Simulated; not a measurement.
# Cd2Cu3: from a guess to a relaxed structure, part 2 of 4

The task: take a trial cell of Cd2Cu3 to zero force and stress, then test the end with a random kick.

DFT PBE, scalar-relativistic, plane waves, PAW.

### Step 3. Rough relaxation on the coarse mesh

Input file input.yaml:

```yaml
crystal:
  lattice:
    - [2.76540139, 0.0, 0.0]
    - [-1.3827007, 2.39490786, 0.0]
    - [0.0, 0.0, 11.87128042]
  atoms:
    - { symbol: Cd, position: [0.33333333, 0.66666667, 0.29596655] }
    - { symbol: Cd, position: [0.66666667, 0.33333333, 0.70403345] }
    - { symbol: Cu, position: [0.33333333, 0.66666667, 0.90806691] }
    - { symbol: Cu, position: [0.66666667, 0.33333333, 0.09193309] }
    - { symbol: Cu, position: [0.0, 0.0, 0.5] }
basis:
  ecutwfc: 420
kpoints:
  mp_grid: { grid: [6, 6, 2] }
hamiltonian:
  xc: pbe
scf:
  occupations: { method: gaussian, width: 0.1 }
  lower_state_search: "off"
output:
  forces: true
  stress: true
  eigenvalues: true
relax:
  adjacent_minimum: "off"
  f_tol: 0.04
  max_steps: 70
  cell: { stress_tol: 0.4 }
```

Run with:

```sh
$ dft run input.yaml --threads 1 --pin off --max-ram 2560MiB --backend cpu --events-out ev --progress --plain --runs-dir out
```

The log of the run:

```text
Warning: RAYON_NUM_THREADS=1 ignored (pool sized by the plan → 1); use --threads N
Engine: dft, x86_64-unknown-linux-gnu
Pseudopotentials: kind: paw
Pseudopotential: Cd, paw, valence charge 20, recommended cutoff 420 eV (normal), Cd.paw
Pseudopotential: Cu, paw, valence charge 19, recommended cutoff 420 eV (normal), Cu.paw
Functional definition: PBE
  parameter kappa = 0.804
  parameter beta = 0.06672455060314922
  exchange = pbe_x(kappa = kappa, mu = beta*pi^2/3)
  correlation = pbe_c(beta = beta)
Crystal: 5 atoms, lattice volume = 78.622 Å³
Basis set: ecut = 420 eV, 1527 PW (Γ), exchange–correlation on 40×40×160 points (8 copies of the dense FFT grid, shifted against one another)
Bands: 59, of which v1, the nominal top of the filled ones, is band 49 counted from 1 (48 counted from 0)
Symmetry: 12 space group operations
Space group: P-3m1 (ITA 164), of the structure as read, at distance tolerance 4.3e-5 Å
k-points: 14 of 72
Non-local potential: Cd, projectors of the file, l = 0: 3, l = 1: 2, l = 2: 2, l = 3: 1
Non-local potential: Cu, projectors of the file, l = 0: 3, l = 1: 2, l = 2: 3, l = 3: 1
PAW form: soft (Blöchl's): semilocal exchange-correlation on the pseudo side does not see the compensation charge
PAW one-centre angular grid: Cd, 590 points (default); XC on 64 Gauss nodes
PAW one-centre angular grid: Cu, 590 points (default); XC on 64 Gauss nodes
Initial density: superposition of atomic densities (neutral atoms: chi_scale 0, normalization atom), corrected by the library's trained network
Initial wavefunctions: pseudopotential atomic-orbital guess
Functional: x = pbe(κ = 0.804, μ = 0.2195149727645171), c = pbe(β = 0.06672455060314922)
SCF iter   1: F=—  HF=-36383.490903 eV  |F-HF|=—  |Δ(HF+E_count)|=         —  Δρ=2.34e-3  dr2=5.45e-3  ethr=1.77e-3  ⟨swp⟩=6.1  Hψ=2745  notcnv=0  defer=20
preconditioner: auto → Resta (q_TF=auto, 2.826 Å⁻¹)  ε∞=8.2  [insulator: Δε(μ)=0.104 eV  Ē_g=11.765 eV  σ=0.100 eV  W_gap=0.53  n_scr=28 (ndim 8)  ℏωp=31.6 eV  f_vac=0.000  D(μ)=1.43/eV (n_scr^D=6)  ε∞_Penn≈8.2]
SCF iter   2: F=—  HF=-36383.490921 eV  |F-HF|=—  |Δ(HF+E_count)|=   1.82e-5  Δρ=1.01e-3  dr2=1.33e-3  ethr=5.62e-6  ⟨swp⟩=2.0  Hψ=1239  notcnv=0  defer=23
SCF iter   3: F=—  HF=-36383.490774 eV  |F-HF|=—  |Δ(HF+E_count)|=   1.47e-4  Δρ=8.03e-4  dr2=5.05e-4  ethr=1.37e-6  ⟨swp⟩=2.1  Hψ=1348  notcnv=0  defer=23
SCF iter   4: F=—  HF=-36383.490674 eV  |F-HF|=—  |Δ(HF+E_count)|=   1.00e-4  Δρ=1.64e-4  dr2=2.62e-5  ethr=5.21e-7  ⟨swp⟩=2.0  Hψ=977  notcnv=0  defer=23
SCF iter   5: F=—  HF=-36383.490678 eV  |F-HF|=—  |Δ(HF+E_count)|=   4.11e-6  Δρ=1.52e-4  dr2=9.96e-6  ethr=2.70e-8  ⟨swp⟩=2.0  Hψ=1072  notcnv=0  defer=23
SCF iter   6: F=—  HF=-36383.490675 eV  |F-HF|=—  |Δ(HF+E_count)|=   2.45e-6  Δρ=2.96e-5  dr2=5.44e-7  ethr=1.03e-8  ⟨swp⟩=2.0  Hψ=1333  notcnv=0  defer=23
SCF iter   7: F=-36383.490675 eV  HF=-36383.490675 eV  |F-HF|=1.00e-8  |Δ(HF+E_count)|=   3.70e-8  Δρ=8.72e-6  dr2=4.95e-8  ethr=1.03e-10  ⟨swp⟩=10.0  Hψ=3837  notcnv=0
SCF 1 converged in 7 iterations: F = -36383.490675 eV  dr2 = 4.95e-8
relax step   1: F+E_penalty+E_count = -36383.49067528 eV  Δ(F+E_penalty+E_count) = +0.000e0 eV  max|allowed force component| = 4.906e-1 eV/Å  Δτ_max = 0.0000 Å  P = +0.930 GPa  Ω = 78.622 Å³  (7 SCF iters, dr2 threshold 1.00e-7 eV, accepted)
Crystal: 5 atoms, lattice volume = 79.075 Å³
Basis set: ecut = 420 eV, 1575 PW (Γ), exchange–correlation on 40×40×160 points (8 copies of the dense FFT grid, shifted against one another)
Initial density: handed on by an earlier stage of this run
Initial wavefunctions: those handed on with the density
iter 1 solved again at ethr=4.91e-5 eV; its pass at ethr=3.10e-3 eV (dr2=4.77e-2 eV) is discarded
SCF iter   1: F=—  HF=-36383.670867 eV  |F-HF|=—  |Δ(HF+E_count)|=         —  Δρ=5.25e-3  dr2=4.77e-2  ethr=4.91e-5  ⟨swp⟩=2.2  Hψ=4542  notcnv=0
preconditioner: auto → Kerker (q_TF=auto, 2.823 Å⁻¹)  [metal: Δε(μ)=0.033 eV  Ē_g=11.653 eV  σ=0.100 eV  W_gap=0.18  n_scr=40 (ndim 8)  ℏωp=31.5 eV  f_vac=0.000  D(μ)=3.31/eV (n_scr^D=26)]
SCF iter   2: F=—  HF=-36383.666582 eV  |F-HF|=—  |Δ(HF+E_count)|=   4.29e-3  Δρ=3.13e-3  dr2=3.10e-2  ethr=4.91e-5  ⟨swp⟩=1.0  Hψ=826  notcnv=0
SCF iter   3: F=—  HF=-36383.663053 eV  |F-HF|=—  |Δ(HF+E_count)|=   3.53e-3  Δρ=9.45e-4  dr2=5.67e-3  ethr=3.19e-5  ⟨swp⟩=1.1  Hψ=828  notcnv=0
SCF iter   4: F=—  HF=-36383.662695 eV  |F-HF|=—  |Δ(HF+E_count)|=   3.58e-4  Δρ=1.25e-3  dr2=1.84e-3  ethr=5.84e-6  ⟨swp⟩=2.0  Hψ=1002  notcnv=0
SCF iter   5: F=—  HF=-36383.662449 eV  |F-HF|=—  |Δ(HF+E_count)|=   2.47e-4  Δρ=2.39e-4  dr2=1.12e-4  ethr=1.89e-6  ⟨swp⟩=2.0  Hψ=998  notcnv=0
SCF iter   6: F=—  HF=-36383.662434 eV  |F-HF|=—  |Δ(HF+E_count)|=   1.50e-5  Δρ=8.47e-5  dr2=1.59e-5  ethr=1.15e-7  ⟨swp⟩=2.1  Hψ=1226  notcnv=0
SCF iter   7: F=—  HF=-36383.662432 eV  |F-HF|=—  |Δ(HF+E_count)|=   1.10e-6  Δρ=5.62e-5  dr2=2.16e-6  ethr=1.64e-8  ⟨swp⟩=2.0  Hψ=1127  notcnv=0
SCF iter   8: F=—  HF=-36383.662432 eV  |F-HF|=—  |Δ(HF+E_count)|=   4.66e-7  Δρ=3.93e-5  dr2=1.69e-6  ethr=5.15e-10  ⟨swp⟩=8.6  Hψ=4024  notcnv=0
SCF iter   9: F=-36383.662432 eV  HF=-36383.662432 eV  |F-HF|=2.57e-7  |Δ(HF+E_count)|=   1.68e-7  Δρ=1.18e-5  dr2=2.52e-7  ethr=5.15e-10  ⟨swp⟩=3.0  Hψ=2954  notcnv=0
SCF 2 converged in 9 iterations: F = -36383.662432 eV  dr2 = 2.52e-7
relax step   2: F+E_penalty+E_count = -36383.66243154 eV  Δ(F+E_penalty+E_count) = -1.718e-1 eV  max|allowed force component| = 3.597e-1 eV/Å  Δτ_max = 0.0342 Å  P = -0.519 GPa  Ω = 79.075 Å³  energy of the carried Pulay correction = -2.388e-4 eV  (9 SCF iters, dr2 threshold 5.00e-7 eV, accepted)
Crystal: 5 atoms, lattice volume = 76.857 Å³
Basis set: ecut = 420 eV, 1477 PW (Γ), exchange–correlation on 40×40×160 points (8 copies of the dense FFT grid, shifted against one another)
iter 1 solved again at ethr=6.36e-5 eV; its pass at ethr=3.10e-3 eV (dr2=6.16e-2 eV) is discarded
SCF iter   1: F=—  HF=-36383.696679 eV  |F-HF|=—  |Δ(HF+E_count)|=         —  Δρ=1.20e-2  dr2=6.13e-2  ethr=6.36e-5  ⟨swp⟩=2.4  Hψ=4570  notcnv=0
preconditioner: auto → Kerker (q_TF=auto, 2.836 Å⁻¹)  [metal: Δε(μ)=0.015 eV  Ē_g=11.752 eV  σ=0.100 eV  W_gap=0.08  n_scr=38 (ndim 8)  ℏωp=32.0 eV  f_vac=0.000  D(μ)=3.06/eV (n_scr^D=26)]
SCF iter   2: F=—  HF=-36383.683508 eV  |F-HF|=—  |Δ(HF+E_count)|=   1.32e-2  Δρ=4.35e-3  dr2=9.04e-3  ethr=6.32e-5  ⟨swp⟩=2.0  Hψ=1132  notcnv=0
preconditioner: auto → Resta (q_TF=auto, 2.836 Å⁻¹)  ε∞=8.3  [insulator: Δε(μ)=0.212 eV  Ē_g=11.804 eV  σ=0.100 eV  W_gap=0.52  n_scr=38 (ndim 8)  ℏωp=32.0 eV  f_vac=0.000  D(μ)=3.21/eV (n_scr^D=26)  ε∞_Penn≈8.3]
SCF iter   3: F=—  HF=-36383.680149 eV  |F-HF|=—  |Δ(HF+E_count)|=   3.36e-3  Δρ=1.96e-3  dr2=2.53e-3  ethr=9.32e-6  ⟨swp⟩=2.0  Hψ=1436  notcnv=0
SCF iter   4: F=—  HF=-36383.679693 eV  |F-HF|=—  |Δ(HF+E_count)|=   4.56e-4  Δρ=5.96e-4  dr2=3.27e-4  ethr=2.60e-6  ⟨swp⟩=2.0  Hψ=1391  notcnv=0
SCF iter   5: F=—  HF=-36383.679679 eV  |F-HF|=—  |Δ(HF+E_count)|=   1.39e-5  Δρ=1.36e-4  dr2=1.77e-5  ethr=3.38e-7  ⟨swp⟩=1.6  Hψ=887  notcnv=0
SCF iter   6: F=—  HF=-36383.679675 eV  |F-HF|=—  |Δ(HF+E_count)|=   3.26e-6  Δρ=9.11e-5  dr2=3.73e-6  ethr=1.82e-8  ⟨swp⟩=2.0  Hψ=1422  notcnv=0
SCF iter   7: F=—  HF=-36383.679674 eV  |F-HF|=—  |Δ(HF+E_count)|=   1.28e-6  Δρ=2.14e-5  dr2=2.43e-7  ethr=5.15e-10  ⟨swp⟩=6.4  Hψ=4668  notcnv=0
SCF iter   8: F=-36383.679674 eV  HF=-36383.679674 eV  |F-HF|=1.71e-7  |Δ(HF+E_count)|=   3.40e-8  Δρ=1.52e-5  dr2=1.20e-7  ethr=2.50e-10  ⟨swp⟩=6.1  Hψ=3560  notcnv=0
SCF 3 converged in 8 iterations: F = -36383.679674 eV  dr2 = 1.20e-7
relax step   3: F+E_penalty+E_count = -36383.67967385 eV  Δ(F+E_penalty+E_count) = -1.724e-2 eV  max|allowed force component| = 2.861e-1 eV/Å  Δτ_max = 0.0626 Å  P = +2.784 GPa  Ω = 76.857 Å³  energy of the carried Pulay correction = +9.434e-4 eV  (8 SCF iters, dr2 threshold 5.00e-7 eV, accepted)
Crystal: 5 atoms, lattice volume = 79.051 Å³
Basis set: ecut = 420 eV, 1561 PW (Γ), exchange–correlation on 40×40×160 points (8 copies of the dense FFT grid, shifted against one another)
iter 1 solved again at ethr=4.80e-5 eV; its pass at ethr=3.10e-3 eV (dr2=4.65e-2 eV) is discarded
SCF iter   1: F=—  HF=-36383.717055 eV  |F-HF|=—  |Δ(HF+E_count)|=         —  Δρ=8.85e-3  dr2=4.76e-2  ethr=4.80e-5  ⟨swp⟩=2.4  Hψ=4255  notcnv=0
preconditioner: auto → Resta (q_TF=auto, 2.823 Å⁻¹)  ε∞=8.3  [insulator: Δε(μ)=0.248 eV  Ē_g=11.670 eV  σ=0.100 eV  W_gap=0.51  n_scr=38 (ndim 8)  ℏωp=31.5 eV  f_vac=0.000  D(μ)=2.78/eV (n_scr^D=8)  ε∞_Penn≈8.3]
SCF iter   2: F=—  HF=-36383.709776 eV  |F-HF|=—  |Δ(HF+E_count)|=   7.28e-3  Δρ=2.00e-3  dr2=3.56e-3  ethr=4.80e-5  ⟨swp⟩=2.0  Hψ=1032  notcnv=0
preconditioner: auto → Kerker (q_TF=auto, 2.823 Å⁻¹)  [metal: Δε(μ)=0.032 eV  Ē_g=11.616 eV  σ=0.100 eV  W_gap=0.18  n_scr=38 (ndim 8)  ℏωp=31.5 eV  f_vac=0.000  D(μ)=2.71/eV (n_scr^D=8)]
SCF iter   3: F=—  HF=-36383.708848 eV  |F-HF|=—  |Δ(HF+E_count)|=   9.28e-4  Δρ=1.21e-3  dr2=1.42e-3  ethr=3.67e-6  ⟨swp⟩=2.0  Hψ=1051  notcnv=0
SCF iter   4: F=—  HF=-36383.708703 eV  |F-HF|=—  |Δ(HF+E_count)|=   1.45e-4  Δρ=3.21e-4  dr2=8.96e-5  ethr=1.47e-6  ⟨swp⟩=2.1  Hψ=1133  notcnv=0
SCF iter   5: F=—  HF=-36383.708721 eV  |F-HF|=—  |Δ(HF+E_count)|=   1.80e-5  Δρ=2.68e-4  dr2=3.32e-5  ethr=9.24e-8  ⟨swp⟩=2.1  Hψ=1474  notcnv=0
SCF iter   6: F=—  HF=-36383.708713 eV  |F-HF|=—  |Δ(HF+E_count)|=   8.02e-6  Δρ=6.93e-5  dr2=8.20e-6  ethr=3.43e-8  ⟨swp⟩=2.0  Hψ=1314  notcnv=0
SCF iter   7: F=—  HF=-36383.708713 eV  |F-HF|=—  |Δ(HF+E_count)|=   1.92e-7  Δρ=3.41e-5  dr2=1.70e-6  ethr=8.45e-9  ⟨swp⟩=2.0  Hψ=940  notcnv=0
SCF iter   8: F=-36383.708713 eV  HF=-36383.708713 eV  |F-HF|=2.20e-7  |Δ(HF+E_count)|=   7.06e-8  Δρ=1.27e-5  dr2=2.29e-7  ethr=5.15e-10  ⟨swp⟩=7.9  Hψ=3925  notcnv=0
SCF 4 converged in 8 iterations: F = -36383.708713 eV  dr2 = 2.29e-7
relax step   4: F+E_penalty+E_count = -36383.70871252 eV  Δ(F+E_penalty+E_count) = -2.904e-2 eV  max|allowed force component| = 3.900e-3 eV/Å  Δτ_max = 0.0271 Å  P = -0.184 GPa  Ω = 79.051 Å³  energy of the carried Pulay correction = -2.261e-4 eV  (8 SCF iters, dr2 threshold 5.00e-7 eV, accepted)
Basis set: ecut = 420 eV, 1561 PW (Γ), exchange–correlation on 40×40×150 points (8 copies of the dense FFT grid, shifted against one another)
Initial wavefunctions: pseudopotential atomic-orbital guess (no wavefunctions were taken with the density)
iter 1 solved again at ethr=2.23e-8 eV; its pass at ethr=3.10e-3 eV (dr2=2.16e-5 eV) is discarded
SCF iter   1: F=—  HF=-36383.706294 eV  |F-HF|=—  |Δ(HF+E_count)|=         —  Δρ=8.87e-4  dr2=1.66e-5  ethr=2.23e-8  ⟨swp⟩=3.0  Hψ=4962  notcnv=0
preconditioner: auto → Kerker (q_TF=auto, 2.823 Å⁻¹)  [metal: Δε(μ)=0.039 eV  Ē_g=11.605 eV  σ=0.100 eV  W_gap=0.22  n_scr=38 (ndim 8)  ℏωp=31.5 eV  f_vac=0.000  D(μ)=2.68/eV (n_scr^D=8)]
SCF iter   2: F=—  HF=-36383.707900 eV  |F-HF|=—  |Δ(HF+E_count)|=   1.61e-3  Δρ=4.63e-4  dr2=8.54e-6  ethr=1.72e-8  ⟨swp⟩=2.0  Hψ=1022  notcnv=0
SCF iter   3: F=—  HF=-36383.708522 eV  |F-HF|=—  |Δ(HF+E_count)|=   6.22e-4  Δρ=6.67e-5  dr2=5.83e-7  ethr=8.80e-9  ⟨swp⟩=2.0  Hψ=1066  notcnv=0
SCF iter   4: F=—  HF=-36383.708530 eV  |F-HF|=—  |Δ(HF+E_count)|=   8.06e-6  Δρ=6.29e-6  dr2=2.31e-8  ethr=6.02e-10  ⟨swp⟩=2.0  Hψ=1506  notcnv=0
SCF iter   5: F=—  HF=-36383.708530 eV  |F-HF|=—  |Δ(HF+E_count)|=   2.57e-8  Δρ=5.56e-6  dr2=6.54e-9  ethr=2.38e-11  ⟨swp⟩=2.0  Hψ=1491  notcnv=0
SCF iter   6: F=—  HF=-36383.708530 eV  |F-HF|=—  |Δ(HF+E_count)|=   7.13e-8  Δρ=2.58e-6  dr2=7.07e-9  ethr=3.30e-12  ⟨swp⟩=5.4  Hψ=2742  notcnv=0
SCF iter   7: F=-36383.708530 eV  HF=-36383.708530 eV  |F-HF|=1.30e-9  |Δ(HF+E_count)|=  6.98e-10  Δρ=7.86e-7  dr2=1.69e-9  ethr=3.30e-12  ⟨swp⟩=2.2  Hψ=2537  notcnv=0
SCF 5 converged in 7 iterations: F = -36383.708530 eV  dr2 = 1.69e-9
relax step   5: F+E_penalty+E_count = -36383.70853019 eV  Δ(F+E_penalty+E_count) = +1.823e-4 eV  max|allowed force component| = 3.964e-3 eV/Å  Δτ_max = 0.0000 Å  P = -0.182 GPa  Ω = 79.051 Å³  stress off target by 3.35e-1 GPa  SCF on the basis re-selected at this cell (its energy is not comparable with the rows above)  (7 SCF iters)
basis re-selected at this cell: Δ(F+E_penalty+E_count) = +1.823e-4 eV, ΔP = +0.002 GPa vs the last step (what re-selecting the basis moved, of the pressure what is left beyond the Pulay correction that the steps carried, after the strain that the cell walked since its last selection, with what the two solves' SCF thresholds leave and, on support functions, any second-order correction that the steps lacked; it is no measure of the basis error at this ecutwfc). The dense FFT grid was sized anew with the basis: this SCF ran on 20×20×75 points, the steps before it on 20×20×80, so part of this shift can come from that change (see relax.cell in the input reference). This SCF's stress stands 3.35e-1 GPa from its target on what of the cell is left free (relax.cell.stress_tol is 4.00e-1 GPa) and its largest allowed force component is 3.96e-3 eV/Å (relax.f_tol is 4.00e-2 eV/Å): within both
SCF converged after 7 iterations
Free energy (F): -36383.708530 eV
Harris-Foulkes:  -36383.708530 eV  (|F-HF|=1.30e-9)
Internal energy: -36383.695132 eV  (E = F + TS)
E sigma→0 (E₀):  -36383.701831 eV
Entropy (-TS):   -0.013398 eV (-2.680 meV/atom)
Fermi energy:    15.512240 eV
--- Per-component energies (eV) ---
  E_band       = -1903.194865
  E_kinetic    = 1908.151047
  E_local      = -18698.664666  (includes V_loc(G=0)·N_el)
  E_nonlocal   = 1244.622102
  E_hartree    = 8440.722192
  E_xc         = -621.057237
  E_vxc        = -788.589256  (∫ρ·V_xc dr)
  E_paw        = -13162.412671  (= ΣΔE_a)
  E_vpaw       = -2450.157126  (= ΣTr[D̂ρ^β])
  E_aug_tail   = 0.000903  (compensation charges beyond the density's cutoff)
  E_ewald      = -15495.056802
  E_smearing   = -0.013398  (= −TS)
  E_closure    = -0.000000  (closes the sum)
  Σ components = -36383.708530   (vs F -36383.708530, Δ=0.00e0)
--- Forces (eV/Å), atoms counted from 1 ---
  atom   1  Cd     0.00000000    -0.00000000     0.00396431
  atom   2  Cd    -0.00000000     0.00000000    -0.00396431
  atom   3  Cu    -0.00000000     0.00000000     0.00031950
  atom   4  Cu     0.00000000    -0.00000000    -0.00031950
  atom   5  Cu    -0.00000000    -0.00000000     0.00000000
  max |Σ_I F_I| component: 1.27e-17 eV/Å
--- Stress (GPa, compression-positive) ---
       -0.105921      -0.000000      -0.000000
       -0.000000      -0.105921       0.000000
       -0.000000       0.000000      -0.334578
  P = ⅓ Tr σ = -0.1821 GPa (-1.821 kbar)
--- Band table (eV; the first three rows and the last of 14) ---
  k-point 0: bands = ["-97.0402", "-96.8697", "-96.8610", "-87.7089", "-87.7089", "-54.4660", "-54.3915", "-54.3915", "-54.3245", "-54.2706", "-54.2135", "-54.2135", "-54.1984", "-54.1984", "-48.7377", "-48.7377", "-48.7377", "-48.7377", "-48.7085", "-48.7084", "5.3435", "5.3552", "6.0441", "6.0441", "6.0479", "6.0479", "6.4056", "6.8854", "6.8854", "6.8966", "6.8966", "7.5013", "8.2692", "11.1935", "11.4133", "12.5594", "12.7074", "12.7109", "12.7109", "12.7704", "12.7704", "12.7712", "12.7712", "13.1419", "13.1419", "13.3641", "13.3641", "13.4242", "13.7076", "13.7076", "19.3770", "20.1182", "27.4747", "28.6437", "29.9619", "30.1452", "31.5316", "31.5316", "31.5768"]
  k-point 1: bands = ["-97.0402", "-96.8697", "-96.8610", "-87.7089", "-87.7089", "-54.4660", "-54.3915", "-54.3915", "-54.3245", "-54.2706", "-54.2135", "-54.2135", "-54.1984", "-54.1984", "-48.7377", "-48.7377", "-48.7377", "-48.7377", "-48.7085", "-48.7084", "5.3448", "5.3545", "6.0442", "6.0442", "6.0478", "6.0478", "6.6208", "6.8851", "6.8851", "6.8970", "6.8970", "6.9082", "9.4945", "9.6867", "11.7025", "12.3375", "12.7111", "12.7111", "12.7569", "12.7569", "12.7844", "12.7844", "12.9375", "13.1435", "13.1435", "13.3621", "13.3621", "13.7080", "13.7080", "14.3311", "17.3766", "23.5273", "23.8138", "29.9765", "30.1285", "31.2544", "31.2544", "31.4401", "32.2243"]
  k-point 2: bands = ["-97.0398", "-96.8688", "-96.8611", "-87.7070", "-87.7070", "-54.4654", "-54.3964", "-54.3928", "-54.3215", "-54.2748", "-54.2165", "-54.2156", "-54.2031", "-54.1989", "-48.7590", "-48.7590", "-48.7432", "-48.7432", "-48.7061", "-48.7060", "5.6115", "5.6166", "5.9929", "6.0094", "6.3420", "6.3455", "6.4660", "6.5350", "6.8305", "6.8398", "7.0469", "8.0453", "9.1295", "11.5859", "11.7408", "12.3493", "12.5163", "12.6776", "12.7460", "12.8020", "12.9115", "12.9449", "12.9599", "13.0209", "13.1114", "13.2770", "13.3946", "13.7334", "13.9972", "14.4041", "20.0068", "20.6248", "25.4599", "26.6293", "26.7780", "28.1200", "28.2850", "28.9916", "29.6939"]
  k-point 13: bands = ["-97.0384", "-96.8636", "-96.8636", "-87.7004", "-87.7004", "-54.4635", "-54.4055", "-54.4055", "-54.2998", "-54.2998", "-54.2319", "-54.2154", "-54.2154", "-54.2079", "-48.7979", "-48.7979", "-48.7979", "-48.7979", "-48.6978", "-48.6978", "6.0574", "6.0936", "6.0936", "6.1242", "6.2350", "6.2352", "6.2352", "6.2412", "6.6472", "6.6472", "11.9558", "12.0770", "12.0770", "12.4343", "12.4343", "12.5910", "12.5910", "12.6065", "12.6243", "12.6243", "12.7241", "13.0517", "13.5313", "13.5313", "13.5530", "16.5281", "16.5281", "16.7109", "16.7328", "16.9217", "16.9217", "18.6160", "18.6160", "19.0805", "20.1004", "20.1004", "20.3217", "23.8117", "24.0347"]
--- Relaxed structure (4 steps of the walk, 4 accepted, 1 SCFs on fresh bases) ---
  F+E_penalty+E_count = -36383.70853019 eV   max|allowed force component| = 3.964e-3 eV/Å   (the final SCF, on the basis selected at the relaxed cell)
  cell:  # Å, volume = 79.0510 Å³
    - [2.8666600321403584, 2.9924533986926644e-9, -2.1549270016852594e-33]
    - [-1.4333300186617197, 2.4826004103508392, 2.347212210444478e-32]
    - [-9.250643725728193e-33, 1.110077247087383e-31, 11.107702409343313]
  atoms:
    - { symbol: Cd, position: [0.3333333333333332, 0.6666666666666666, 0.2932204929249952] }
    - { symbol: Cd, position: [0.6666666666666665, 0.3333333333333332, 0.7067795070750047] }
    - { symbol: Cu, position: [0.3333333333333332, 0.6666666666666666, 0.9149020939826726] }
    - { symbol: Cu, position: [0.6666666666666665, 0.3333333333333332, 0.08509790601732753] }
    - { symbol: Cu, position: [-6.646376412782639e-34, -6.8623108525784575e-34, 0.49999999999999994] }
```

Wall time 19 s (1 thread of Intel Xeon Platinum 8223CL at 3.00GHz (Skylake/Cascade Lake), shared host); peak memory 0.44 GiB.

Relaxation path:

```
step  energy from step 1 (eV/cell)  largest force component (eV/Å)  pressure (GPa)  volume (Å³)
   1                        0.0000                          0.4906            0.93        78.62
   2                       -0.1718                          0.3597           -0.52        79.08
   3                       -0.1890                          0.2861            2.78        76.86
   4                       -0.2180                          0.0039           -0.18        79.05
   5                       -0.2179                          0.0040           -0.18        79.05
```

Step 1 is the start. Step 5 repeats the geometry before it on a plane-wave basis chosen anew for that cell, so its energy need not be comparable with the rows above.

|  | before | after | change |
| --- | --- | --- | --- |
| a (Å) | 2.765 | 2.867 | +3.7 % |
| b (Å) | 2.765 | 2.867 | +3.7 % |
| c (Å) | 11.871 | 11.108 | -6.4 % |
| volume (Å³/atom) | 15.72 | 15.81 | +0.5 % |
| shortest distance (Å) | 2.704 | 2.513 | -7.1 % |
| space group (0.01 Å) | P-3m1 | P-3m1 | same |

The run keeps the 12 symmetry operations of the start, so it could not have lowered the symmetry.

[end of part 2 of 4]
